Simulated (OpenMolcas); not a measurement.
# A workflow on C2H2Cl2Si (SMILES C#C[SiH](Cl)Cl)

Aim: a series of 11 runs (HF/ANO-R1, CASSCF(4,4)/ANO-R1, MC-PDFT[tPBE](4,4)/ANO-R1, CASPT2[IPEA 0.1](4,4)/ANO-R1, CASPT2(4,4)/ANO-R1, RASSCF(4,8)/ANO-R1, SC-NEVPT2(4,4)/ANO-R1, CASPT2[IPEA 0](4,4)/ANO-R1) of C2H2Cl2Si. 

Program for the calculation: OpenMolcas 26.06.

2 further runs of the same task are left out: 1 that didn't finish, 1 set aside as unsound or not needed.

### Step 1. The structure to begin with

C2H2Cl2Si: 7 atoms, total charge 0, spin state singlet. As SMILES, `C#C[SiH](Cl)Cl`. Geometry: relaxed at PBE0-D4/def2-TZVP.

Bond lengths: C1–C2 1.205 Å, C2–Si3 1.807 Å, Si3–Cl4 2.037 Å, Si3–Cl5 2.037 Å, C1–H6 1.066 Å, Si3–H7 1.472 Å. Angles: C1–C2–Si3 179.1°, C2–Si3–Cl4 109.2°, C2–Si3–Cl5 109.2°, Cl4–Si3–Cl5 109.6°, C2–C1–H6 179.8°, C2–Si3–H7 111.4°, Cl4–Si3–H7 108.7°, Cl5–Si3–H7 108.7°.

### Step 2. The energy at HF/ANO-R1 (sfX2C, RICD fitting) (run 1)

Input file coord.xyz:

```xyz
7

C      0.222100    -0.669300     1.881600
C      0.127700    -0.285200     0.743200
Si     0.012700     0.282700    -0.968900
Cl    -1.510600    -0.698400    -1.899200
Cl    -0.353700     2.286200    -0.986900
H      0.302500    -1.008200     2.889500
H      1.260700     0.024000    -1.705100
```

Input file step1.inp:

```
>>> EXPORT MOLCAS_PRINT=2

&gateway
  coord=coord.xyz
  basis=ANO-R1
  group=NoSym
  ricd

&seward

&scf
  prorbitals=1
```

Run with:

```sh
$ export MOLCAS_MEM=1860
$ pymolcas step1.inp > step1.log
```

The log of the run, cut to the lines that bear on the results:

```text
--- Start Module: gateway ---
[...]
--- Stop Module: gateway /rc=_RC_ALL_IS_WELL_ ---
[...]
--- Start Module: seward ---
[...]
      Basis functions           92
--- Stop Module: seward /rc=_RC_ALL_IS_WELL_ ---
[...]
--- Start Module: scf ---
[...]
       Convergence after  12 Iterations
[...]
::    Total SCF energy                              -1288.4035214378
[...]
      Total spin, S                                     0.0000000000
[...]
      Total electronic charge=   62.000000
      Total            charge=   -0.000000
[...]
      Dipole Moment (debye):
      Origin of the operator (angstrom)=   -0.4766    0.4114   -0.7693
                   X=  1.1513E+00               Y= -9.2846E-01               Z=  1.5789E+00           Total=  2.1634E+00
      Quadrupole Moment (debye*angstrom):
[...]
--- Stop Module: scf /rc=_RC_ALL_IS_WELL_ ---
[...]
```

It took 7.5 s on 1 thread of AMD EPYC 7R43 (Zen 3), shared host; peak memory 0.089 GiB.

### Step 3. The vertical excitations at CASSCF(4,4)/ANO-R1 (sfX2C, RICD fitting, 3 states averaged) (run 2)

coord.xyz is that of step 2.

Input file step2.input:

```
* C2H2Cl2Si CASSCF
&GATEWAY
Coord = coord.xyz
Basis = ANO-R1
Group = NoSym
RICD
&SEWARD
&RASSCF
FileOrb = $CurrDir/step1.ScfOrb
Spin = 1
Nactel = 4 0 0
Inactive = 29
Ras2 = 4
CIRoot = 3 3 1
OrbListing = Nothing
```

Run with:

```sh
$ export MOLCAS_MEM=1860
$ pymolcas step2.input > step2.log
```

The log of the run, cut to the lines that bear on the results:

```text
--- Start Module: gateway ---
[...]
--- Stop Module: gateway /rc=_RC_ALL_IS_WELL_ ---
[...]
--- Start Module: seward ---
[...]
      Basis functions           92
--- Stop Module: seward /rc=_RC_ALL_IS_WELL_ ---
[...]
--- Start Module: rasscf ---
[...]
      Number of active orbitals                  4
[...]
      Spin quantum number                      0.0
[...]
      Active orbitals                            4
[...]
      Number of CSFs                            20
[...]
      Number of root(s) required                 3
[...]
      Convergence after 14 iterations
[...]
      printout of CI-coefficients larger than  0.05 for root  1
      energy=   -1288.455821
      conf/sym  1111     Coeff  Weight
             1  2200  -0.96850 0.93799
             6  2020   0.13217 0.01747
            10  udud  -0.11210 0.01257
            14  0202   0.13237 0.01752
            15  uudd  -0.09944 0.00989
[...]
      Natural orbitals and occupation numbers for root  1
      sym 1:   1.936305   1.936486   0.063506   0.063703
      Natural orbitals and occupation numbers for root  2
      sym 1:   1.490640   1.481647   0.509360   0.518353
      Natural orbitals and occupation numbers for root  3
      sym 1:   1.497012   1.488232   0.511761   0.502995
      ************************************************************************************************************************
      *                                                    Final results                                                     *
[...]
::    RASSCF root number  1 Total energy:  -1288.45582056
::    RASSCF root number  2 Total energy:  -1288.20141014
::    RASSCF root number  3 Total energy:  -1288.18264996
[...]
      Total electronic charge=   62.000000
      Total            charge=   -0.000000
[...]
      Dipole Moment (debye):
      Origin of the operator (angstrom)=   -0.4766    0.4114   -0.7693
                   X=  1.2506E+00               Y= -1.1933E+00               Z=  2.3230E+00           Total=  2.8956E+00
      Quadrupole Moment (debye*angstrom):
[...]
--- Stop Module: rasscf /rc=_RC_ALL_IS_WELL_ ---
[...]
```

Run time: 11 s. Hardware: 1 thread of AMD EPYC 7R43 (Zen 3), shared host; peak memory 0.089 GiB.

The roots found:

```
excited state  energy (eV)
            1        6.923
            2        7.433
```

Runs 3 to 8 aren't shown in full; the table further down has their settings and results.

### Step 4. The triplet: a single-point energy at SC-NEVPT2(4,4)/ANO-R1 (sfX2C, RICD fitting, pt2 variant SC-NEVPT2) (run 9)

Input file step9.inp:

```
&GATEWAY
 Coord
 7
 angstrom
 C        0.222100      -0.669300       1.881600
 C        0.127700      -0.285200       0.743200
 Si       0.012700       0.282700      -0.968900
 Cl      -1.510600      -0.698400      -1.899200
 Cl      -0.353700       2.286200      -0.986900
 H        0.302500      -1.008200       2.889500
 H        1.260700       0.024000      -1.705100
 Basis
 ANO-R1
 Group
 NoSym
 RICD

&SEWARD

&RASSCF
 FileOrb
 $CurrDir/step2.RasOrb
 Spin
 3
 Nactel
 4 0 0
 Inactive
 29
 Ras2
 4
 OrbListing
 Nothing

&CASPT2
 SC-NEVPT2
```

Run with:

```sh
$ export MOLCAS_MEM=1860
$ pymolcas step9.inp > step9.log
```

The log of the run, cut to the lines that bear on the results:

```text
--- Start Module: gateway ---
[...]
--- Stop Module: gateway /rc=_RC_ALL_IS_WELL_ ---
[...]
      Basis functions           92
[...]
--- Start Module: rasscf ---
[...]
      Number of active orbitals                  4
[...]
      Spin quantum number                      1.0
[...]
      Active orbitals                            4
[...]
      Number of CSFs                            15
[...]
      Number of root(s) required                 1
[...]
      Convergence after 10 iterations
[...]
      printout of CI-coefficients larger than  0.05 for root  1
      energy=   -1288.271650
      conf/sym  1111     Coeff  Weight
             1  2uu0  -0.70137 0.49192
             4  u20u   0.68740 0.47253
            12  u02u  -0.13220 0.01748
            15  0uu2   0.13445 0.01808
      Natural orbitals and occupation numbers for root  1
      sym 1:   1.473845   1.455048   0.544952   0.526155
      ************************************************************************************************************************
      *                                                    Final results                                                     *
[...]
::    RASSCF root number  1 Total energy:  -1288.27165049
[...]
      Total electronic charge=   62.000000
      Total            charge=   -0.000000
[...]
      Dipole Moment (debye):
      Origin of the operator (angstrom)=   -0.4766    0.4114   -0.7693
                   X=  1.2380E+00               Y= -1.1004E+00               Z=  2.0307E+00           Total=  2.6205E+00
      Quadrupole Moment (debye*angstrom):
[...]
--- Stop Module: rasscf /rc=_RC_ALL_IS_WELL_ ---
[...]
--- Start Module: caspt2 ---
[...]
      E2 (Variational):          -0.5952329017
[...]
      E2 (Variational):          -0.5943928672
      Total energy:           -1288.8660433571
[...]
      Reference weight:           0.81334
[...]
::    SC-NEVPT2 Root  1     Total energy:  -1288.86604336
[...]
--- Stop Module: caspt2 /rc=_RC_ALL_IS_WELL_ ---
[...]
```

Wall time 9.6 s (1 thread of AMD EPYC 7R43 (Zen 3), shared host); peak memory 0.089 GiB.

Run 10 isn't shown in full; the table further down has it.

[end of part 1 of 2]
